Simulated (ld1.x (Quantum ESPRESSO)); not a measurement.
# Pseudopotential generation for Bi: PAW, PBE, part 2 of 2

Do these settings give a usable potential? It is generated, then checked for transferability, scattering, ghosts and hardness.

ld1.x (Quantum ESPRESSO) 7.5; PBE, scalar-relativistic. The steps go on from the part before.

### 3 Testing the new file in other configurations

Bi.test.in reads:

```
 &input
   title='Bi', zed=83., rel=1, dft='PBE', iswitch=2,
   config='[Xe] 4f14 5d10 6s2 6p3'
 /
 &test
   file_pseudo='Bi.UPF', nconf=8,
   configts(1)='5s2 5p6 5d10 6s2 6p3',
   configts(2)='5s2 5p6 5d10 6s2 6p2',
   configts(3)='5s2 5p6 5d10 6s2 6p1',
   configts(4)='5s2 5p6 5d10 6s2 6p0',
   configts(5)='5s2 5p6 5d10 6s2 6p2.5',
   configts(6)='5s2 5p6 5d10 6s2 6p3.3',
   configts(7)='5s2 5p6 5d10 6s1 6p3',
   configts(8)='5s2 5p6 5d10 6s0 6p5'
 /
```

Command:

```sh
$ ld1.x < Bi.test.in > Bi.test.out
```

Bi.test.out, the pseudopotential blocks, each with the warnings that came before it:

```text
     ---------------------- Testing the pseudopotential ----------------------

     Bi
     scalar relativistic calculation

     atomic number is 83.00   valence charge is 23.00
     dft =SLA  PW   PBX  PBC   lsd =0 sic =0 latt =0  beta=0.20 tr2=1.0E-14
     mesh =1283 r(mesh) = 100.09897 xmin = -7.00 dx = 0.01250

     n l     nl             e AE (Ry)        e PS (Ry)    De AE-PS (Ry)
     1 0     5S   1( 2.00)      -11.59733      -11.59697       -0.00036
     2 1     5P   1( 6.00)       -7.04542       -7.04500       -0.00042
     3 2     5D   1(10.00)       -1.99050       -1.99007       -0.00043
     2 0     6S   1( 2.00)       -1.06401       -1.06392       -0.00009
     3 1     6P   1( 3.00)       -0.33594       -0.33594        0.00000

     eps = 9.3E-15  iter = 10

     Etot =  -43061.551493 Ry,  -21530.775746 Ha, -585882.255013 eV
     Etotps = -1173.553230 Ry,    -586.776615 Ha,  -15967.005117 eV

     Ekin =     688.326342 Ry,     344.163171 Ha,    9365.156974 eV
     Encl =   -1426.441375 Ry,    -713.220688 Ha,  -19407.723607 eV
     Ehrt =     353.666236 Ry,     176.833118 Ha,    4811.874275 eV
     Ecxc =    -789.104433 Ry,    -394.552217 Ha,  -10736.312760 eV
     (Ecc =      -2.048613 Ry,      -1.024306 Ha,     -27.872794 eV)

     ---------------------- End of pseudopotential test ----------------------

     ---------------------- Testing the pseudopotential ----------------------

     Bi
     scalar relativistic calculation

     atomic number is 83.00   valence charge is 23.00
     dft =SLA  PW   PBX  PBC   lsd =0 sic =0 latt =0  beta=0.20 tr2=1.0E-14
     mesh =1283 r(mesh) = 100.09897 xmin = -7.00 dx = 0.01250

     n l     nl             e AE (Ry)        e PS (Ry)    De AE-PS (Ry)
     1 0     5S   1( 2.00)      -12.19578      -12.19587        0.00009
     2 1     5P   1( 6.00)       -7.64384       -7.64770        0.00386
     3 2     5D   1(10.00)       -2.58649       -2.59381        0.00733  !
     2 0     6S   1( 2.00)       -1.62502       -1.62571        0.00069
     3 1     6P   1( 2.00)       -0.84073       -0.83890       -0.00184

     eps = 2.5E-15  iter = 15

     Etot =  -43060.969920 Ry,  -21530.484960 Ha, -585874.342311 eV
     Etotps = -1172.972064 Ry,    -586.486032 Ha,  -15959.097945 eV
     dEtot_ae =       0.581573 Ry
     dEtot_ps =       0.581166 Ry,   Delta E=       0.000406 Ry

     Ekin =     687.097292 Ry,     343.548646 Ha,    9348.434900 eV
     Encl =   -1411.734244 Ry,    -705.867122 Ha,  -19207.622897 eV
     Ehrt =     340.300779 Ry,     170.150390 Ha,    4630.027969 eV
     Ecxc =    -788.635891 Ry,    -394.317945 Ha,  -10729.937917 eV
     (Ecc =      -2.048613 Ry,      -1.024306 Ha,     -27.872794 eV)

     ---------------------- End of pseudopotential test ----------------------

     Warning: n=1, l=0 expected 0 nodes, found 1
     ---------------------- Testing the pseudopotential ----------------------

     Bi
     scalar relativistic calculation

     atomic number is 83.00   valence charge is 23.00
     dft =SLA  PW   PBX  PBC   lsd =0 sic =0 latt =0  beta=0.20 tr2=1.0E-14
     mesh =1283 r(mesh) = 100.09897 xmin = -7.00 dx = 0.01250

     n l     nl             e AE (Ry)        e PS (Ry)    De AE-PS (Ry)
     1 0     5S   1( 2.00)      -12.88848      -12.88625       -0.00223
     2 1     5P   1( 6.00)       -8.33609       -8.34267        0.00658  !
     3 2     5D   1(10.00)       -3.27313       -3.28826        0.01513  !
     2 0     6S   1( 2.00)       -2.25679       -2.25663       -0.00016
     3 1     6P   1( 1.00)       -1.41074       -1.40366       -0.00708  !

     eps = 8.9E-15  iter = 20

     Etot =  -43059.849300 Ry,  -21529.924650 Ha, -585859.095501 eV
     Etotps = -1171.855076 Ry,    -585.927538 Ha,  -15943.900548 eV
     dEtot_ae =       1.702193 Ry
     dEtot_ps =       1.698155 Ry,   Delta E=       0.004038 Ry

     Ekin =     684.993254 Ry,     342.496627 Ha,    9319.808009 eV
     Encl =   -1394.302582 Ry,    -697.151291 Ha,  -18970.453049 eV
     Ehrt =     325.542242 Ry,     162.771121 Ha,    4429.227840 eV
     Ecxc =    -788.087990 Ry,    -394.043995 Ha,  -10722.483348 eV
     (Ecc =      -2.048613 Ry,      -1.024306 Ha,     -27.872794 eV)

     ---------------------- End of pseudopotential test ----------------------

     Warning: n=2, l=1 expected 0 nodes, found 1
     ---------------------- Testing the pseudopotential ----------------------

     Bi
     scalar relativistic calculation

     atomic number is 83.00   valence charge is 23.00
     dft =SLA  PW   PBX  PBC   lsd =0 sic =0 latt =0  beta=0.20 tr2=1.0E-14
     mesh =1283 r(mesh) = 100.09897 xmin = -7.00 dx = 0.01250

     n l     nl             e AE (Ry)        e PS (Ry)    De AE-PS (Ry)
     1 0     5S   1( 2.00)      -13.65481      -13.64722       -0.00759  !
     2 1     5P   1( 6.00)       -9.10127       -9.10668        0.00541  !
     3 2     5D   1(10.00)       -4.02884       -4.04826        0.01942  !
     2 0     6S   1( 2.00)       -2.93979       -2.93702       -0.00277
     3 1     6P   1( 0.00)       -2.02934       -2.01414       -0.01521  !

     eps = 2.6E-15  iter = 17

     Etot =  -43058.133641 Ry,  -21529.066820 Ha, -585835.752762 eV
     Etotps = -1170.149572 Ry,    -585.074786 Ha,  -15920.695986 eV
     dEtot_ae =       3.417852 Ry
     dEtot_ps =       3.403658 Ry,   Delta E=       0.014194 Ry

     Ekin =     682.170365 Ry,     341.085182 Ha,    9281.400637 eV
     Encl =   -1374.829579 Ry,    -687.414789 Ha,  -18705.509346 eV
     Ehrt =     310.009472 Ry,     155.004736 Ha,    4217.893744 eV
     Ecxc =    -787.499830 Ry,    -393.749915 Ha,  -10714.481022 eV
     (Ecc =      -2.048613 Ry,      -1.024306 Ha,     -27.872794 eV)

     ---------------------- End of pseudopotential test ----------------------

     ---------------------- Testing the pseudopotential ----------------------

     Bi
     scalar relativistic calculation

     atomic number is 83.00   valence charge is 23.00
     dft =SLA  PW   PBX  PBC   lsd =0 sic =0 latt =0  beta=0.20 tr2=1.0E-14
     mesh =1283 r(mesh) = 100.09897 xmin = -7.00 dx = 0.01250

     n l     nl             e AE (Ry)        e PS (Ry)    De AE-PS (Ry)
     1 0     5S   1( 2.00)      -11.88282      -11.88291        0.00009
     2 1     5P   1( 6.00)       -7.33094       -7.33261        0.00167
     3 2     5D   1(10.00)       -2.27515       -2.27827        0.00312
     2 0     6S   1( 2.00)       -1.33379       -1.33421        0.00042
     3 1     6P   1( 2.50)       -0.57861       -0.57807       -0.00055

     eps = 4.1E-15  iter = 15

     Etot =  -43061.323869 Ry,  -21530.661935 Ha, -585879.158035 eV
     Etotps = -1173.325610 Ry,    -586.662805 Ha,  -15963.908177 eV
     dEtot_ae =       0.227624 Ry
     dEtot_ps =       0.227621 Ry,   Delta E=       0.000003 Ry

     Ekin =     687.832156 Ry,     343.916078 Ha,    9358.433232 eV
     Encl =   -1419.489518 Ry,    -709.744759 Ha,  -19313.138775 eV
     Ehrt =     347.215032 Ry,     173.607516 Ha,    4724.101171 eV
     Ecxc =    -788.883279 Ry,    -394.441640 Ha,  -10733.303806 eV
     (Ecc =      -2.048613 Ry,      -1.024306 Ha,     -27.872794 eV)

     ---------------------- End of pseudopotential test ----------------------

     ---------------------- Testing the pseudopotential ----------------------

     Bi
     scalar relativistic calculation

     atomic number is 83.00   valence charge is 23.00
     dft =SLA  PW   PBX  PBC   lsd =0 sic =0 latt =0  beta=0.20 tr2=1.0E-14
     mesh =1283 r(mesh) = 100.09897 xmin = -7.00 dx = 0.01250

     n l     nl             e AE (Ry)        e PS (Ry)    De AE-PS (Ry)
     1 0     5S   1( 2.00)      -11.44193      -11.44125       -0.00067
     2 1     5P   1( 6.00)       -6.88998       -6.88860       -0.00138
     3 2     5D   1(10.00)       -1.83530       -1.83335       -0.00195
     2 0     6S   1( 2.00)       -0.91510       -0.91470       -0.00041
     3 1     6P   1( 3.30)       -0.20185       -0.20192        0.00008

     eps = 4.5E-15  iter = 14

     Etot =  -43061.631878 Ry,  -21530.815939 Ha, -585883.348711 eV
     Etotps = -1173.633668 Ry,    -586.816834 Ha,  -15968.099527 eV
     dEtot_ae =      -0.080385 Ry
     dEtot_ps =      -0.080438 Ry,   Delta E=       0.000052 Ry

     Ekin =     688.502274 Ry,     344.251137 Ha,    9367.550658 eV
     Encl =   -1430.153972 Ry,    -715.076986 Ha,  -19458.236065 eV
     Ehrt =     357.238951 Ry,     178.619476 Ha,    4860.483539 eV
     Ecxc =    -789.220921 Ry,    -394.610461 Ha,  -10737.897660 eV
     (Ecc =      -2.048613 Ry,      -1.024306 Ha,     -27.872794 eV)

     ---------------------- End of pseudopotential test ----------------------

     ---------------------- Testing the pseudopotential ----------------------

     Bi
     scalar relativistic calculation

     atomic number is 83.00   valence charge is 23.00
     dft =SLA  PW   PBX  PBC   lsd =0 sic =0 latt =0  beta=0.20 tr2=1.0E-14
     mesh =1283 r(mesh) = 100.09897 xmin = -7.00 dx = 0.01250

     n l     nl             e AE (Ry)        e PS (Ry)    De AE-PS (Ry)
     1 0     5S   1( 2.00)      -12.32885      -12.32520       -0.00364
     2 1     5P   1( 6.00)       -7.77577       -7.76651       -0.00925  !
     3 2     5D   1(10.00)       -2.70890       -2.69479       -0.01412  !
     2 0     6S   1( 1.00)       -1.70451       -1.70235       -0.00216
     3 1     6P   1( 3.00)       -0.89849       -0.90092        0.00243

     eps = 3.5E-15  iter = 19

     Etot =  -43060.174780 Ry,  -21530.087390 Ha, -585863.523873 eV
     Etotps = -1172.177229 Ry,    -586.088614 Ha,  -15948.283663 eV
     dEtot_ae =       1.376713 Ry
     dEtot_ps =       1.376001 Ry,   Delta E=       0.000712 Ry

     Ekin =     687.454208 Ry,     343.727104 Ha,    9353.290990 eV
     Encl =   -1409.121024 Ry,    -704.560512 Ha,  -19172.068219 eV
     Ehrt =     338.000388 Ry,     169.000194 Ha,    4598.729555 eV
     Ecxc =    -788.510802 Ry,    -394.255401 Ha,  -10728.235989 eV
     (Ecc =      -2.048613 Ry,      -1.024306 Ha,     -27.872794 eV)

     ---------------------- End of pseudopotential test ----------------------
```

1 test gave no usable energy difference (5s2 5p6 5d10 6s0 6p5); the test run stopped with "negative rho".

Energies count from the reference configuration 5s2 5p6 5d10 6s2 6p3; the error is all-electron less pseudo. A star marks tests that logged a warning.

```tsv
valence configuration	charge	ΔE all-electron (eV)	error AE − PS (meV)
5s2 5p6 5d10 6s2 6p2	+1	7.913	+5.5
5s2 5p6 5d10 6s2 6p1 *	+2	23.160	+55
5s2 5p6 5d10 6s2 6p0 *	+3	46.502	+193
5s2 5p6 5d10 6s2 6p2.5	+0.5	3.097	0.0
5s2 5p6 5d10 6s2 6p3.3	-0.3	-1.094	+0.7
5s2 5p6 5d10 6s1 6p3	+1	18.731	+9.7
```

### 4 Does it scatter like the atom?

Taken from the files of the generation run. The phase is arctan(r·u′/u) with u = r·R, unwrapped, with energies in Ry. A pole is an energy at which the radial function vanishes at the test radius. The pseudo phase is shifted by a multiple of π to meet the all-electron one at the reference energy. Levels narrower than the energy grid can be missing from the poles. The last column is the largest difference on the grid between −1 and +1 Ry.

| channel | radius (bohr) | reference (Ry) | poles AE | poles PS | window around the reference with phases within 0.05 rad (Ry) | largest difference near zero (rad) |
| --- | --- | --- | --- | --- | --- | --- |
| s | 2.34 | -1.06 | -11.57, 0.95 | -11.56, 0.95 | above -11.6 | 0.001 |
| p | 2.34 | -0.34 | -7.01, 3.13 | -7.01, 3.09 | the whole range | 0.001 |
| d | 2.34 | -1.99 | -1.75 | -1.75 | the whole range | 0.002 |

Phases (rad) along the scan:

```csv
E (Ry),d AE,d PS,s AE,s PS
-14.00,1.455,1.456,1.449,1.449
-13.04,1.451,1.452,1.444,1.444
-12.08,1.446,1.447,1.436,1.436
-11.12,1.440,1.442,-1.708,-1.708
-10.16,1.434,1.435,-1.717,-1.717
-9.20,1.426,1.428,-1.726,-1.726
-8.24,1.417,1.419,-1.738,-1.738
-7.28,1.407,1.409,-1.753,-1.753
-6.32,1.393,1.395,-1.772,-1.772
-5.36,1.375,1.377,-1.798,-1.798
-4.40,1.347,1.350,-1.840,-1.840
-3.44,1.295,1.299,-1.914,-1.914
-2.48,1.046,1.053,-2.100,-2.100
-1.52,-1.669,-1.668,-3.040,-3.040
-0.56,-1.822,-1.820,-4.388,-4.388
0.40,-1.956,-1.954,-4.646,-4.646
1.36,-2.259,-2.259,-4.749,-4.750
2.32,-3.364,-3.331,-4.822,-4.824
3.28,-4.280,-4.243,-4.898,-4.902
4.24,-4.525,-4.492,-5.014,-5.028
```

### 5 Cutoff and ghost test in a Bessel basis

This step uses the generator's waves and projectors in a separate script. Basis: spherical Bessel functions vanishing at 20 bohr, q² up to the cutoff; potential fixed at the reference.

All-electron valence levels (Ry): 5s -11.5973, 6s -1.0640, 5p -7.0454, 6p -0.3359, 5d -1.9905. The lowest levels of each channel (Ry) by cutoff; the last column sums, over occupied levels, occupation times the distance from the level at 400 Ry. A positive value at high cutoff is not a bound level.

```csv
cutoff (Ry),s #1,s #2,p #1,p #2,d #1,f #1,Σ f·Δε (mRy)
8,-9.6736,-0.6327,-5.6094,-0.1266,-0.4592,0.1073,29270.6
12,-10.7251,-0.8006,-6.5270,-0.1779,-1.6810,0.1073,8954.1
18,-11.3526,-0.9397,-6.9352,-0.2177,-1.9746,0.1073,1917.1
25,-11.5369,-1.0037,-7.0302,-0.2444,-1.9897,0.1073,618.6
35,-11.5945,-1.0479,-7.0442,-0.2889,-1.9903,0.1073,191.7
50,-11.5963,-1.0627,-7.0450,-0.3337,-1.9905,0.1073,16.7
55,-11.5967,-1.0636,-7.0452,-0.3350,-1.9906,0.1073,8.7
60,-11.5970,-1.0640,-7.0453,-0.3351,-1.9906,0.1073,6.3
80,-11.5973,-1.0643,-7.0454,-0.3360,-1.9906,0.1073,1.8
100,-11.5973,-1.0644,-7.0454,-0.3361,-1.9906,0.1073,0.8
120,-11.5974,-1.0644,-7.0454,-0.3362,-1.9906,0.1073,0.3
400,-11.5974,-1.0645,-7.0455,-0.3362,-1.9906,0.1073,0.0
```

The sum stays within 10 mRy from 55 Ry and within 1 mRy from 100 Ry. The sum leaves out empty levels, which can need more. Ghost test: no level below the all-electron spectrum of its channel (s, p, d, f tested).

### 6 What came out

What follows sums up all 2 parts.

| quantity | value |
| --- | --- |
| cutoffs for 10 and 1 mRy, occupied levels | 55 Ry and 100 Ry |
| bound ghosts | none found |
| largest test error (AE − PS) | +193 meV, for 5s2 5p6 5d10 6s2 6p0 (one of 2 tests with a warning) (1 test unsolved) |
| largest phase difference near zero energy, channels read | 0.002 rad |
| lowest eigenvalue of the overlap (Bessel basis) | 0.095 (p) |

In words: By total energies transferability is poor: the largest error is 193 meV on 46.5 eV, for 5s2 5p6 5d10 6s2 6p0. That test lies far up in energy; among those under 40 eV, nearer to bonding, the largest error is 55 meV. By its cutoff, 55 Ry for the looser tolerance, it is of middling hardness. The slowest occupied level is 6p: taken alone it needs 70 Ry to come within 1 mRy, against 55 Ry for 6s. It is free of bound ghosts as far as tested. Near zero energy the phases of the channels with partial waves agree within 0.002 rad. Note that the frozen 4f shell (-153 eV) lies hardly deeper, if at all, than the valence 5s shell (-158 eV).

The run behind this needed 2.2 s of wall time on one thread of Arm Neoverse V2. The machine was shared with other jobs.
